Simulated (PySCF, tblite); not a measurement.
**C₃H₅BrF radical: geometry, infrared bands and EPR parameters**

What infrared bands and EPR parameters should C₃H₅BrF radical (`F[CH]CCBr`) show?

Programs: tblite 0.8.0 and PySCF 2.14.0, with density-fitted response routines of our own. Each step states its level of theory. These are calculated values for one molecule in the gas phase, unless marked as measured. Atoms are numbered from 0 throughout.

**1. The molecule as given**

10 atoms, charge 0, multiplicity 2; geometry from: force field or distance geometry start.

Bonds of the start (Å): F0–C1 1.35, C1–C2 1.47, C2–C3 1.53, C3–Br4 1.95, C1–H5 1.08, C2–H6 1.10, C2–H7 1.09, C3–H8 1.08, C3–H9 1.10.

**2. Geometry optimisation with GFN2-xTB**

What the job is given:

```
{"job": {"kind": "relax", "xc": "GFN2-xTB", "basis": "xTB"}, "charge": 0, "multiplicity": 2}
F      1.951700     0.825300     0.340700
C      1.395500    -0.381500     0.127100
C     -0.041500    -0.594400    -0.088500
C     -0.833700     0.715800    -0.016000
Br    -2.726800     0.355100    -0.307000
H      2.150800    -1.158700     0.132100
H     -0.187200    -1.050300    -1.079900
H     -0.417400    -1.302600     0.653500
H     -0.518500     1.425000    -0.769600
H     -0.764100     1.170800     0.985200
```

Started as:

```bash
$ OMP_NUM_THREADS=1 python probes_run.py task.json out
```

The driver reads the jobs from task.json and runs them one after another.

The log of the run:

```text
step      E/eV     max force
  0    -481.71239    0.965
  1    -481.73009    0.309
  2    -481.73399    0.260
  3    -481.73977    0.137
  4    -481.74048    0.083
  5    -481.74114    0.070
  6    -481.74178    0.084
  7    -481.74269    0.081
  8    -481.74327    0.065
  9    -481.74364    0.054
 10    -481.74399    0.059
 11    -481.74450    0.087
 12    -481.74502    0.079
 13    -481.74535    0.051
 14    -481.74553    0.040
 15    -481.74570    0.038
 16    -481.74592    0.055
 17    -481.74616    0.049
 18    -481.74634    0.039
 19    -481.74648    0.033
 20    -481.74661    0.037
 21    -481.74676    0.038
 22    -481.74691    0.034
 23    -481.74706    0.034
 24    -481.74724    0.049
 25    -481.74749    0.068
 26    -481.74787    0.077
 27    -481.74841    0.101
 28    -481.74913    0.103
 29    -481.74988    0.081
 30    -481.75043    0.064
 31    -481.75069    0.052
 32    -481.75085    0.060
 33    -481.75105    0.044
 34    -481.75129    0.033
 35    -481.75140    0.033
 36    -481.75148    0.026
 37    -481.75154    0.028
 38    -481.75164    0.031
 39    -481.75181    0.052
 40    -481.75212    0.068
 41    -481.75264    0.066
 42    -481.75351    0.110
 43    -481.75472    0.161
 44    -481.75686    0.207
 45    -481.76050    0.237
 46    -481.75904    0.417
 47    -481.76354    0.178
 48    -481.76490    0.251
 49    -481.76796    0.352
 50    -481.76840    0.366
 51    -481.77356    0.299
 52    -481.77553    0.120
 53    -481.77726    0.200
 54    -481.77874    0.115
 55    -481.78033    0.086
 56    -481.77462    0.587
 57    -481.78200    0.136
 58    -481.78303    0.099
 59    -481.78483    0.192
 60    -481.78602    0.140
 61    -481.78683    0.108
 62    -481.78718    0.107
 63    -481.78753    0.068
 64    -481.78990    0.066
 65    -481.78116    0.884
 66    -481.79128    0.205
 67    -481.79242    0.078
 68    -481.79362    0.119
 69    -481.79237    0.559
 70    -481.79502    0.147
 71    -481.79583    0.150
 72    -481.78856    0.988
 73    -481.79909    0.064
 74    -481.80093    0.072
 75    -481.79127    1.015
 76    -481.80331    0.080
 77    -481.80495    0.112
 78    -481.79181    1.080
 79    -481.80706    0.128
 80    -481.80851    0.163
 81    -481.79513    1.117
 82    -481.81107    0.172
 83    -481.81270    0.200
 84    -481.80626    0.928
 85    -481.81635    0.184
 86    -481.81802    0.194
 87    -481.82022    0.359
 88    -481.82174    0.137
 89    -481.82234    0.047
 90    -481.82267    0.040
 91    -481.82274    0.049
 92    -481.82286    0.051
 93    -481.82297    0.052
 94    -481.82305    0.027
 95    -481.82312    0.025
 96    -481.82321    0.022
 97    -481.82335    0.030
 98    -481.82345    0.037
 99    -481.82352    0.032
100    -481.82357    0.022
101    -481.82365    0.026
102    -481.82373    0.033
103    -481.82378    0.033
104    -481.82381    0.026
105    -481.82383    0.019
106    -481.82384    0.013
107    -481.82386    0.012
108    -481.82388    0.011
109    -481.82390    0.010
110    -481.82393    0.011
111    -481.82397    0.016
112    -481.82402    0.019
113    -481.82408    0.017
114    -481.82413    0.021
115    -481.82418    0.019
116    -481.82421    0.010
117    -481.82422    0.006
```

Hardware: 1 thread of Arm Neoverse V1, shared host.

Along the way: (not every step is listed) (the energy doesn't fall at every step)

```
step  energy from step 0 (eV)  largest force (eV/Å)
   0                   0.0000                0.9654
   1                  -0.0177                0.3090
   2                  -0.0216                0.2604
   3                  -0.0274                0.1371
   4                  -0.0281                0.0830
   5                  -0.0287                0.0700
   6                  -0.0294                0.0837
   7                  -0.0303                0.0812
   8                  -0.0309                0.0649
  18                  -0.0339                0.0389
  28                  -0.0367                0.1032
  38                  -0.0392                0.0312
  48                  -0.0525                0.2514
  58                  -0.0706                0.0989
  68                  -0.0812                0.1193
  78                  -0.0794                1.0800
  88                  -0.1093                0.1371
  98                  -0.1111                0.0368
 108                  -0.1115                0.0107
 112                  -0.1116                0.0190
 113                  -0.1117                0.0170
 114                  -0.1117                0.0208
 115                  -0.1118                0.0194
 116                  -0.1118                0.0103
 117                  -0.1118                0.0062
```

Distances of close pairs at the start and the end, largest changes first:

```
  bond  before (Å)  after (Å)  change (Å)
 C3–H9       1.102      1.089      -0.013
 C1–H5       1.084      1.076      -0.008
 C2–H6       1.101      1.093      -0.008
 C3–H8       1.082      1.089      +0.007
C3–Br4       1.949      1.956      +0.007
 C2–C3       1.533      1.539      +0.006
 F0–C1       1.346      1.344      -0.002
 C1–C2       1.469      1.470      +0.001
```

The end geometry stands in the next job.

**3. Infrared spectrum with GFN2-xTB**

What the job is given:

```
{"job": {"kind": "ir", "xc": "GFN2-xTB", "basis": "xTB"}, "charge": 0, "multiplicity": 2}
F      2.148679     0.323189    -0.706694
C      1.398795    -0.423895     0.121745
C     -0.017992    -0.606970    -0.223576
C     -0.822062     0.653528     0.140994
Br    -2.719585     0.417143    -0.268678
H      1.806657    -0.492428     1.114757
H     -0.120370    -0.787024    -1.296967
H     -0.419742    -1.461975     0.323051
H     -0.484806     1.514524    -0.434026
H     -0.760691     0.868562     1.206865
```

The log of the run:

```text
mode    cm-1     km/mol
  1      69.3      3.97
  2      80.1      9.57
  3     199.4      2.26
  4     238.2      4.97
  5     430.0      9.31
  6     450.7     43.04
  7     610.2      4.35
  8     774.7      4.69
  9     938.6     16.69
 10     982.2      6.81
 11    1046.0     11.31
 12    1140.6     15.47
 13    1166.0     52.51
 14    1216.8     50.65
 15    1238.1      1.37
 16    1280.4     15.32
 17    1310.4    130.36
 18    1430.6      0.34
 19    1445.0      5.63
 20    2972.0      9.99
 21    2988.6      7.40
 22    3000.2      8.26
 23    3006.0      7.24
 24    3116.1     15.19
```

Which atoms move in the most intense modes:

| cm⁻¹ | km/mol | atoms |
| --- | --- | --- |
| 451 | 43.0 | H5 44 %, C1 28 %, F0 11 % |
| 939 | 16.7 | C2 25 %, H7 22 %, F0 14 %, H8 10 % |
| 1141 | 15.5 | H6 20 %, C1 18 %, H9 17 %, H8 16 % |
| 1166 | 52.5 | H5 53 %, C1 15 %, F0 15 % |
| 1217 | 50.6 | H8 42 %, H9 24 %, H6 11 % |
| 1280 | 15.3 | H7 47 %, H8 12 %, C1 11 % |
| 1310 | 130.4 | C1 36 %, H6 23 %, H5 20 %, C2 13 % |
| 3116 | 15.2 | H5 93 % |

**4. EPR parameters: B3LYP/def2-TZVP-core+pcH-1**

Settings changed since step 3:

```diff
@@ -1,2 +1,2 @@
-{"job": {"kind": "ir", "xc": "GFN2-xTB", "basis": "xTB"}, "charge": 0, "multiplicity": 2}
+{"job": {"kind": "epr", "basis": "pcH-1"}, "charge": 0, "multiplicity": 2}
 F      2.148679     0.323189    -0.706694
```

With the program's defaults for keys left out, this is: UKS B3LYP, def2-TZVP-core on Br, pcH-1 on C F H, non-relativistic, mean-field spin-orbit, GIAO.

The log of the run:

```text
UKS, coarse grid
  cycle   1  E = -2791.26057576  |g| = 1.58e+00
  cycle   2  E = -2791.24114872  |g| = 6.83e-01
  cycle   3  E = -2791.26667780  |g| = 4.81e-01
  cycle   4  E = -2791.32551095  |g| = 8.83e-02
  cycle   5  E = -2791.32712812  |g| = 1.57e-02
  cycle   6  E = -2791.32720905  |g| = 4.75e-03
  cycle   7  E = -2791.32722020  |g| = 1.37e-03
  cycle   8  E = -2791.32721943  |g| = 8.69e-04
UKS, final grid
  cycle   1  E = -2791.32715373  |g| = 1.31e-03
  cycle   2  E = -2791.32715225  |g| = 2.17e-03
  cycle   3  E = -2791.32715460  |g| = 1.09e-04
  cycle   4  E = -2791.32715461  |g| = 3.22e-05
  cycle   5  E = -2791.32715461  |g| = 1.67e-05
E = -2791.32715461 Eh   <S^2> = 0.7537 (exact 0.7500)
g shifts (ppm)      1          2          3
  rmc          -208       -208       -208
  gc             26         25         34
  oz_so        1353       4119       5802
  total        1172       3936       5628
hyperfine (MHz)  atom isotope    a_iso     a_fc   dipolar eigenvalues
    0   19F     158.12     157.89   -275.40   -237.63    513.03
    1   13C     155.25     155.27    -83.64    -81.07    164.71
    2   13C     -22.74     -22.75     -1.79     -1.10      2.89
    3   13C     126.05     125.97     -5.16     -4.42      9.58
    4  79Br      10.13       7.37    -26.04    -21.84     47.88
    5    1H     -53.58     -53.62    -37.54     -1.96     39.50
    6    1H      37.83      37.82     -5.21     -4.68      9.89
    7    1H      23.47      23.47     -5.75     -4.51     10.25
    8    1H      -3.97      -3.98     -4.29     -2.00      6.29
    9    1H      -3.78      -3.79     -5.17     -1.75      6.91
```

Wall time 1.7 min (1 thread of Arm Neoverse V1, shared host); peak memory 0.92 GiB.

Principal g values 2.00349, 2.00626, 2.00795; g(iso) = 2.00590, against 2.00232 for a free electron.

Hyperfine couplings; where a row names several nuclei, a(iso) is their mean (it holds for fast rotation or exchange) and the dipolar term the largest among them:

```
nuclei  isotope  a(iso) (MHz)  a(iso) (G, at g = 2.0023)  largest dipolar term (MHz)
    F0      19F         158.1                       56.4                       513.0
    C1      13C         155.3                       55.4                       164.7
    C3      13C         126.1                       45.0                         9.6
    H5       1H         -53.6                      -19.1                        39.5
H6, H7       1H          30.6                       10.9                        10.3
    C2      13C         -22.7                       -8.1                         2.9
   Br4     79Br          10.1                        3.6                        47.9
H8, H9       1H          -3.9                       -1.4                         6.9
```

Mulliken spin populations:

```
atom  value (e)
  F0       0.07
  C1       0.94
  C2      -0.07
  C3       0.05
 Br4       0.03
  H5      -0.04
  H6       0.02
  H7       0.01
  H8       0.00
  H9       0.00
```

In first order the couplings over 0.8 MHz of 19F, 1H, 79Br give 144 distinct lines over 111.0 G, if the averaged nuclei exchange fast; the same motion can average rows kept apart here too.

The fields below are evaluated on a grid from the run's orbitals.

ELF in a plane through or near 4 of the atoms.

Ten even steps from ' ' (0.00) to '@' (0.91):
```
                                                        
                                                        
                                                        
                                                        
                                                        
                            ..::::..      ......        
                            --++**==..  ::++++==::      
                ....----..  ==****++::::**%%%%%%++..    
                ::==****==..++  ##--****##%%@@@@##::    
              ..++--++##@@**@@++..**%%++----++@@##::    
              --##::%%@@@@++@@@@######::##**--%%**::    
          ..::**@@@@%%@@%%##::##==--##==++==::##==..    
          --**%%@@@@%%++++++**==....##%%**####**::      
          ..++%%%%##::::==%%%%++..  **%%@@@@%%++..      
            ..----::    --****--    --**%%##++::        
                          ::--..      ::==--::          
                            ..          ....            
                                                        
                                                        
                                                        
```
The map spans 10.7 Å across and 8.0 Å up, centred on the molecule. Atoms in the plane (x, y in Å): C1 (-1.5, 0.0), C2 (-0.1, -0.6), C3 (1.0, 0.5), Br4 (2.7, -0.3).

On the surface of density 0.002 e/bohr³ the electrostatic potential runs from -0.64 V near F0 to 1.30 V near H5.

The spin density lies nearest to C1 64 %; F0 11 %; H5 9 %.

**5. What came out**

```
                                                                  quantity                  value
                                 strongest single infrared mode (GFN2-xTB)  1310 cm⁻¹, 130 km/mol
                                              zero-point energy (GFN2-xTB)          44.5 kcal/mol
                                                            g(iso) (B3LYP)                2.00590
                                                                      ⟨S²⟩     0.754 (exact 0.75)
                                        largest a(iso) (averaged by class)   19F on F0, 158.1 MHz
potential on the surface of density 0.002 e/bohr³, 1st and 99th percentile     -0.64 V and 1.30 V
```

What this shows: Over 117 steps the energy fell by 0.112 eV; of the close pairs, C3–H9 changed most, 1.102 to 1.089 Å. All 24 modes are real, so the xTB geometry is a minimum. The strongest single mode, at 1310 cm⁻¹, moves mainly C1, H6 and H5. Unscaled tight-binding wavenumbers are off by several per cent, some by more. Its intensities can rank the bands wrongly. C1 carries the largest spin population, 0.94 e. The isotropic g lies 3.6 ppt above the free-electron value. The hyperfine terms hold no scalar relativity, which the heavier nuclei need. These values are for one conformer; the search (at its own cheap level) found 2 more, at 0.55, 3.94 kcal/mol, and measured spectra average over such forms.
